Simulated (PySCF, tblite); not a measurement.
# C4H11BP2: geometry, infrared bands and NMR shifts

Wanted: the infrared bands and NMR shifts of C4H11BP2 (`PB(P)C1CCC1`), by calculation.

Computed with tblite 0.8.0 and PySCF 2.14.0, with density-fitted response routines of our own, on a single molecule in the gas phase. Atoms count from 0, in the outputs and in this text.

**1. Starting geometry**

18 atoms, charge 0, multiplicity 1; geometry from: force field or distance geometry start.

Bonds of the start (Å): P0–B1 1.95, B1–P2 1.94, B1–C3 1.61, C3–C4 1.54, C4–C5 1.53, C5–C6 1.53, C6–C3 1.53, P0–H7 1.44, P0–H8 1.45, P2–H9 1.45, P2–H10 1.46, C3–H11 1.10, C4–H12 1.12, C4–H13 1.11, C5–H14 1.11, C5–H15 1.12, C6–H16 1.11, C6–H17 1.11.

**2. Relaxing the molecule with GFN2-xTB**

What the job is given:

```
{"job": {"kind": "relax", "xc": "GFN2-xTB", "basis": "xTB"}, "charge": 0, "multiplicity": 1}
P      1.407400    -1.856300     0.499200
B      1.158100    -0.077100    -0.253400
P      2.718000     0.870400    -0.898700
C     -0.297300     0.596700    -0.346600
C     -1.081100     0.586500     0.980500
C     -2.149100    -0.296100     0.331500
C     -1.363700    -0.295200    -0.978600
H      2.247300    -2.302600    -0.588600
H      2.507000    -1.459300     1.358400
H      3.330300     0.950600     0.410900
H      2.096700     2.186800    -0.801800
H     -0.278100     1.596100    -0.800900
H     -1.476500     1.598000     1.240900
H     -0.565100     0.084200     1.821400
H     -3.131000     0.224100     0.247300
H     -2.198800    -1.302400     0.812800
H     -1.018700    -1.314200    -1.255200
H     -1.914100     0.216100    -1.790600
```

On the command line:

```sh
$ OMP_NUM_THREADS=1 python probes_run.py task.json out
```

One launch serves the whole session: the jobs run in the order shown.

Standard output:

```text
step      E/eV     max force
  0    -554.34330    1.518
  1    -554.50838    0.963
  2    -554.60553    0.464
  3    -554.62863    0.411
  4    -554.65421    0.329
  5    -554.66525    0.268
  6    -554.67380    0.164
  7    -554.67704    0.123
  8    -554.67927    0.110
  9    -554.68057    0.094
 10    -554.68182    0.091
 11    -554.68361    0.120
 12    -554.68649    0.203
 13    -554.69010    0.219
 14    -554.69335    0.136
 15    -554.69582    0.107
 16    -554.69781    0.125
 17    -554.69952    0.149
 18    -554.70087    0.117
 19    -554.70177    0.068
 20    -554.70261    0.070
 21    -554.70372    0.124
 22    -554.70512    0.160
 23    -554.70648    0.135
 24    -554.70762    0.101
 25    -554.70878    0.096
 26    -554.71037    0.144
 27    -554.71258    0.174
 28    -554.71490    0.151
 29    -554.71667    0.108
 30    -554.71796    0.108
 31    -554.71916    0.121
 32    -554.72032    0.113
 33    -554.72125    0.086
 34    -554.72187    0.057
 35    -554.72240    0.099
 36    -554.72302    0.093
 37    -554.72421    0.085
 38    -554.72490    0.084
 39    -554.72570    0.081
 40    -554.72648    0.103
 41    -554.72751    0.105
 42    -554.72869    0.092
 43    -554.73007    0.102
 44    -554.73176    0.126
 45    -554.73420    0.181
 46    -554.73740    0.210
 47    -554.74047    0.173
 48    -554.74290    0.235
 49    -554.74044    0.271
 50    -554.74629    0.130
 51    -554.74761    0.104
 52    -554.75100    0.143
 53    -554.75315    0.129
 54    -554.75613    0.115
 55    -554.75844    0.137
 56    -554.75901    0.180
 57    -554.76286    0.121
 58    -554.76554    0.146
 59    -554.77171    0.129
 60    -554.77454    0.175
 61    -554.78001    0.224
 62    -554.78943    0.253
 63    -554.80224    0.289
 64    -554.81374    0.461
 65    -554.80999    0.409
 66    -554.82661    0.271
 67    -554.83047    0.288
 68    -554.83826    0.247
 69    -554.84261    0.165
 70    -554.84782    0.146
 71    -554.85217    0.218
 72    -554.85530    0.159
 73    -554.85939    0.146
 74    -554.86607    0.106
 75    -554.86920    0.134
 76    -554.87226    0.125
 77    -554.87472    0.113
 78    -554.87691    0.113
 79    -554.87911    0.118
 80    -554.88126    0.119
 81    -554.88394    0.105
 82    -554.88568    0.110
 83    -554.88828    0.098
 84    -554.88990    0.063
 85    -554.89088    0.058
 86    -554.89143    0.063
 87    -554.89201    0.056
 88    -554.89260    0.068
 89    -554.89313    0.050
 90    -554.89362    0.046
 91    -554.89410    0.047
 92    -554.89456    0.043
 93    -554.89491    0.040
 94    -554.89516    0.046
 95    -554.89542    0.044
 96    -554.89578    0.040
 97    -554.89615    0.045
 98    -554.89638    0.029
 99    -554.89647    0.016
100    -554.89652    0.015
101    -554.89657    0.014
102    -554.89660    0.012
103    -554.89663    0.012
104    -554.89665    0.011
105    -554.89668    0.011
106    -554.89672    0.017
107    -554.89676    0.017
108    -554.89681    0.014
109    -554.89686    0.016
110    -554.89692    0.020
111    -554.89701    0.026
112    -554.89713    0.027
113    -554.89725    0.020
114    -554.89735    0.027
115    -554.89743    0.031
116    -554.89752    0.029
117    -554.89763    0.025
118    -554.89776    0.031
119    -554.89788    0.025
120    -554.89798    0.024
121    -554.89808    0.025
122    -554.89821    0.027
123    -554.89840    0.043
124    -554.89865    0.049
125    -554.89889    0.039
126    -554.89912    0.033
127    -554.89932    0.036
128    -554.89954    0.038
129    -554.89982    0.049
130    -554.90022    0.058
131    -554.90077    0.067
132    -554.90146    0.081
133    -554.90141    0.149
134    -554.90318    0.076
135    -554.90430    0.055
136    -554.90657    0.050
137    -554.90703    0.040
138    -554.90745    0.029
139    -554.90756    0.020
140    -554.90767    0.017
141    -554.90773    0.015
142    -554.90778    0.014
143    -554.90781    0.011
144    -554.90785    0.011
145    -554.90787    0.011
146    -554.90790    0.012
147    -554.90793    0.013
148    -554.90797    0.012
149    -554.90801    0.017
150    -554.90806    0.021
151    -554.90811    0.019
152    -554.90820    0.019
153    -554.90831    0.026
154    -554.90848    0.031
155    -554.90875    0.045
156    -554.90912    0.049
157    -554.90956    0.041
158    -554.91001    0.045
159    -554.91037    0.053
160    -554.91073    0.065
161    -554.91108    0.042
162    -554.91148    0.054
163    -554.91168    0.059
164    -554.91201    0.052
165    -554.91225    0.036
166    -554.91247    0.029
167    -554.91268    0.031
168    -554.91293    0.039
169    -554.91321    0.032
170    -554.91359    0.050
171    -554.91404    0.056
172    -554.91470    0.065
173    -554.91559    0.097
174    -554.91673    0.104
175    -554.91798    0.080
176    -554.91915    0.081
177    -554.92016    0.093
178    -554.91949    0.156
179    -554.92172    0.078
180    -554.92230    0.052
181    -554.92352    0.056
182    -554.92427    0.097
183    -554.92494    0.075
184    -554.92591    0.055
185    -554.92612    0.142
186    -554.92702    0.057
187    -554.92736    0.056
188    -554.92803    0.077
189    -554.92836    0.047
190    -554.92865    0.039
191    -554.92905    0.043
192    -554.92932    0.051
193    -554.92958    0.044
194    -554.92975    0.032
195    -554.92994    0.036
196    -554.93007    0.029
197    -554.93017    0.028
198    -554.93023    0.026
199    -554.93030    0.018
200    -554.93034    0.013
201    -554.93037    0.012
202    -554.93039    0.013
203    -554.93041    0.012
204    -554.93044    0.013
205    -554.93047    0.014
206    -554.93050    0.010
```

Along the way: (not every step is listed)

```
step  energy from step 0 (eV)  largest force (eV/Å)
   0                   0.0000                1.5182
   1                  -0.1651                0.9632
   2                  -0.2622                0.4637
   3                  -0.2853                0.4109
   4                  -0.3109                0.3294
   5                  -0.3220                0.2684
   6                  -0.3305                0.1641
   7                  -0.3337                0.1227
   8                  -0.3360                0.1101
  27                  -0.3693                0.1743
  46                  -0.3941                0.2104
  65                  -0.4667                0.4095
  84                  -0.5466                0.0625
 103                  -0.5533                0.0116
 122                  -0.5549                0.0275
 141                  -0.5644                0.0150
 160                  -0.5674                0.0649
 179                  -0.5784                0.0777
 198                  -0.5869                0.0257
 201                  -0.5871                0.0124
 202                  -0.5871                0.0129
 203                  -0.5871                0.0117
 204                  -0.5871                0.0132
 205                  -0.5872                0.0136
 206                  -0.5872                0.0097
```

Distances of close pairs at the start and the end, largest changes first:

```
  bond  before (Å)  after (Å)  change (Å)
P2–H10       1.459      1.381      -0.078
 P0–H8       1.451      1.383      -0.067
 P2–H9       1.448      1.383      -0.065
 P0–H7       1.445      1.381      -0.063
 P0–B1       1.948      1.886      -0.061
 B1–P2       1.936      1.888      -0.048
 B1–C3       1.607      1.574      -0.032
C5–H15       1.117      1.088      -0.029
```

The end geometry stands in the next job.

**3. Harmonic vibrations with GFN2-xTB**

What the job is given:

```
{"job": {"kind": "ir", "xc": "GFN2-xTB", "basis": "xTB"}, "charge": 0, "multiplicity": 1}
P      1.915088    -1.788231    -0.159077
B      1.280058    -0.012771    -0.213848
P      2.493348     1.395731     0.115001
C     -0.235162     0.301704    -0.501552
C     -1.059928     0.980053     0.628936
C     -2.202405    -0.009537     0.368314
C     -1.274012    -0.842772    -0.524699
H      1.354370    -2.268908    -1.326565
H      3.172913    -1.577897    -0.695248
H      3.236495     0.803725     1.120347
H      1.727670     2.170268     0.963895
H     -0.319229     0.905651    -1.411438
H     -1.289944     2.033499     0.481689
H     -0.607923     0.852715     1.612188
H     -3.027686     0.436872    -0.183281
H     -2.598279    -0.516177     1.246031
H     -0.907807    -1.743860    -0.029101
H     -1.666327    -1.113747    -1.503248
```

Standard output:

```text
mode    cm-1     km/mol
  1      31.4      0.20
  2      80.7      0.15
  3     119.4      0.63
  4     147.7      0.48
  5     175.5      4.36
  6     184.5     14.46
  7     224.6     13.66
  8     321.6      0.05
  9     359.9     21.00
 10     456.6     19.83
 11     599.8     37.11
 12     654.2     54.11
 13     665.0     29.55
 14     708.9      7.15
 15     749.4      0.87
 16     815.5      2.11
 17     822.5      4.06
 18     867.6     58.73
 19     936.8     17.15
 20     991.5      0.79
 21    1024.3     12.65
 22    1040.8      1.73
 23    1042.8     24.02
 24    1059.4     14.38
 25    1116.6     21.06
 26    1120.0     64.29
 27    1135.6      7.06
 28    1183.2      2.14
 29    1190.7      5.01
 30    1210.7      3.21
 31    1237.5      4.74
 32    1246.7      0.72
 33    1261.9      0.57
 34    1281.1      8.34
 35    1472.3      0.16
 36    1477.3      0.40
 37    1494.7      0.76
 38    2307.2      4.75
 39    2318.4    131.57
 40    2396.0    112.58
 41    2402.2    174.20
 42    2919.5     20.53
 43    2965.9     38.94
 44    2986.4     11.68
 45    3000.1     19.65
 46    3005.2     57.21
 47    3012.4     80.58
 48    3016.5     61.35
```

The strongest bands and the atoms that carry them (share of the mass-weighted mode):

| cm⁻¹ | km/mol | atoms |
| --- | --- | --- |
| 868 | 58.7 | B1 57 %, H7 11 % |
| 1120 | 64.3 | H8 26 %, H7 24 %, H9 21 %, H10 20 % |
| 2318 | 131.6 | H9 32 %, H8 29 %, H7 18 %, H10 18 % |
| 2396 | 112.6 | H7 36 %, H10 24 %, H8 24 %, H9 12 % |
| 2402 | 174.2 | H10 35 %, H9 25 %, H7 19 %, H8 18 % |
| 3005 | 57.2 | H12 64 %, H13 20 % |
| 3012 | 80.6 | H15 61 % |
| 3016 | 61.4 | H14 62 %, H15 23 % |

**4. NMR shieldings: PBE0/pcSseg-1**

The job, as its differences from that of step 3:

```diff
@@ -1,2 +1,2 @@
-{"job": {"kind": "ir", "xc": "GFN2-xTB", "basis": "xTB"}, "charge": 0, "multiplicity": 1}
+{"job": {"kind": "nmr", "xc": "PBE0", "basis": "pcSseg-1"}, "charge": 0, "multiplicity": 1}
 P      1.915088    -1.788231    -0.159077
```

Method: GIAO PBE0/pcSseg-1 NMR shielding, non-relativistic, gas phase.

Standard output:

```text
coarse grid: 15504 points
cycle   1  E = -865.9438556733  dE =  7.077e-01  |g| = 3.571e-01  |ddm| = 3.813e+00
cycle   2  E = -865.9286201492  dE =  1.524e-02  |g| = 4.391e-01  |ddm| = 8.661e-01
cycle   3  E = -865.9814842809  dE = -5.286e-02  |g| = 5.012e-02  |ddm| = 5.484e-01
cycle   4  E = -865.9820823072  dE = -5.980e-04  |g| = 1.866e-02  |ddm| = 8.592e-02
cycle   5  E = -865.9821629246  dE = -8.062e-05  |g| = 6.255e-03  |ddm| = 2.913e-02
cycle   6  E = -865.9821723466  dE = -9.422e-06  |g| = 2.091e-03  |ddm| = 8.943e-03
final grid: 138984 points
cycle   7  E = -866.0240187269  dE = -3.915e-05  |g| = 9.045e-03  |ddm| = 4.027e-02
cycle   8  E = -866.0240038037  dE =  1.492e-05  |g| = 1.188e-02  |ddm| = 2.017e-02
cycle   9  E = -866.0240400141  dE = -3.621e-05  |g| = 6.554e-04  |ddm| = 1.185e-02
cycle  10  E = -866.0240401123  dE = -9.818e-08  |g| = 1.891e-04  |ddm| = 1.100e-03
cycle  11  E = -866.0240401206  dE = -8.373e-09  |g| = 7.387e-05  |ddm| = 2.910e-04
cycle  12  E = -866.0240401221  dE = -1.452e-09  |g| = 1.644e-05  |ddm| = 1.002e-04
cycle  13  E = -866.0240401222  dE = -7.549e-11  |g| = 3.675e-06  |ddm| = 2.698e-05
converged SCF energy = -866.0240401222

GIAO shielding tensors (ppm)
atom      isotropic    diamagn.    paramagn.     s11        s22        s33       span
  0 P      519.088     968.083    -448.994    447.256    502.769    607.240    159.984
  1 B       -2.773     195.765    -198.538    -78.051    -56.390    126.122    204.172
  2 P      528.904     968.122    -439.217    457.888    511.631    617.194    159.306
  3 C      150.442     249.424     -98.982    128.667    156.393    166.265     37.597
  4 C      157.847     250.244     -92.397    131.860    157.776    183.905     52.044
  5 C      167.736     251.446     -83.710    156.648    166.520    180.042     23.394
  6 C      157.658     249.626     -91.967    143.354    151.739    177.881     34.527
  7 H       29.106      30.569      -1.463     23.746     27.788     35.783     12.037
  8 H       29.023      30.079      -1.056     23.838     27.863     35.367     11.529
  9 H       29.249      30.528      -1.279     24.345     28.035     35.367     11.021
 10 H       29.158      31.015      -1.856     23.879     28.320     35.276     11.397
 11 H       28.863      32.644      -3.781     25.818     28.513     32.257      6.439
 12 H       29.284      31.423      -2.140     25.392     27.661     34.798      9.406
 13 H       29.699      32.354      -2.654     26.528     29.646     32.925      6.397
 14 H       29.573      30.411      -0.838     26.375     27.263     35.081      8.706
 15 H       29.889      30.022      -0.133     26.208     26.848     36.610     10.402
 16 H       29.410      32.307      -2.898     25.153     29.790     33.286      8.133
 17 H       29.382      31.173      -1.791     25.596     27.617     34.934      9.338
```

Run time: 46 s. Hardware: 1 thread of Intel Xeon at 2.70GHz, shared host; peak memory 0.84 GiB.

Shifts follow as δ = σ(reference) − σ, with reference shieldings (ppm) from runs at the same level and on the same kind of geometry: 1H TMS 31.72, 13C TMS 186.9, 31P H3PO4 318.4, 11B BF3·OEt2 100.1. The references are single molecules in the gas phase, so shifts against H2O, NH3, PH3, H3PO4 or CFCl3 are not on the usual liquid scales and can be off by tens of ppm. Atoms listed in one row are averaged.

| atoms | environment | σ (ppm) | δ (ppm) | δ scaled to CDCl3 |
| --- | --- | --- | --- | --- |
| C3 | sp3 CH bonded to B | 150.4 | 36.5 | 33.7 |
| C4, C6 | sp3 CH2 in a ring | 157.8 | 29.2 | 26.6 |
| C5 | sp3 CH2 in a ring | 167.7 | 19.2 | 16.8 |
| H11 | hydrogen on an sp3 CH bonded to B | 28.86 | 2.85 | 2.80 |
| H7, H8, H9, H10 | hydrogen on a phosphorus bonded to B | 29.13 | 2.58 | – |
| H12, H17 | hydrogen on an sp3 CH2 in a ring | 29.33 | 2.38 | 2.35 |
| H13, H16 | hydrogen on an sp3 CH2 in a ring | 29.55 | 2.16 | 2.14 |
| H14 | hydrogen on an sp3 CH2 in a ring | 29.57 | 2.14 | 2.13 |
| H15 | hydrogen on an sp3 CH2 in a ring | 29.89 | 1.83 | 1.83 |
| P0, P2 | phosphorus bonded to B, 2 H | 524.0 | -205.6 | – |
| B1 | boron bonded to C, 2 P | -2.8 | 102.8 | – |

The scaled column applies a straight-line fit of computed shieldings to shifts measured in CDCl3 (root-mean-square error 0.16 ppm for H, 1.9 ppm for C).

Charges from the same density, by scheme (e):

```
 atoms  Mulliken    IAO  Hirshfeld  ESP fit
P0, P2     -0.08   0.10       0.01    -0.38
    B1      0.09  -0.13       0.07     0.00
    C3     -0.47  -0.24      -0.10     0.38
C4, C6     -0.18  -0.25      -0.07    -0.16
    C5     -0.21  -0.26      -0.07    -0.08
```

Mayer bond orders: P0–B1 1.17, B1–P2 1.16, B1–C3 0.96, C3–C4 1.00, C4–C5 1.05, C5–C6 1.05, C6–C3 1.03.

Ring of atoms C3, C4, C5, C6: NICS(0) -0.1, NICS(1) 0.1, NICS(1)zz 5.1 ppm (means of both faces).

**5. Outcome**

| quantity | value |
| --- | --- |
| strongest single infrared mode (GFN2-xTB) | 2402 cm⁻¹, 174 km/mol |
| zero-point energy (GFN2-xTB) | 87.0 kcal/mol |
| 13C shifts against TMS (PBE0/pcSseg-1, means over atoms taken as alike) | 36.5, 29.2, 19.2 ppm |
| 1H shifts against TMS (PBE0/pcSseg-1, means over atoms taken as alike) | 2.85, 2.58, 2.38, 2.16, 2.14, 1.83 ppm |
| 31P shifts against H3PO4 (PBE0/pcSseg-1, means over atoms taken as alike) | -205.6 ppm |
| 11B shifts against BF3·OEt2 (PBE0/pcSseg-1) | 102.8 ppm |

What this shows: The optimisation took 206 steps and gained 0.587 eV; among the close pairs (by a distance rule), P2–H10 changed most, from 1.459 to 1.381 Å. No mode is imaginary among the 48: a minimum at this level. The strongest single mode, at 2402 cm⁻¹, is spread over several atoms, H10, H9, H7, H8 among them. GFN2-xTB is a fitted tight-binding method: band positions and strengths are rough. Its intensities can rank the bands wrongly. At PBE0/pcSseg-1: The widest tensor belongs to B1: span 204 ppm, with a paramagnetic part of -199 ppm.
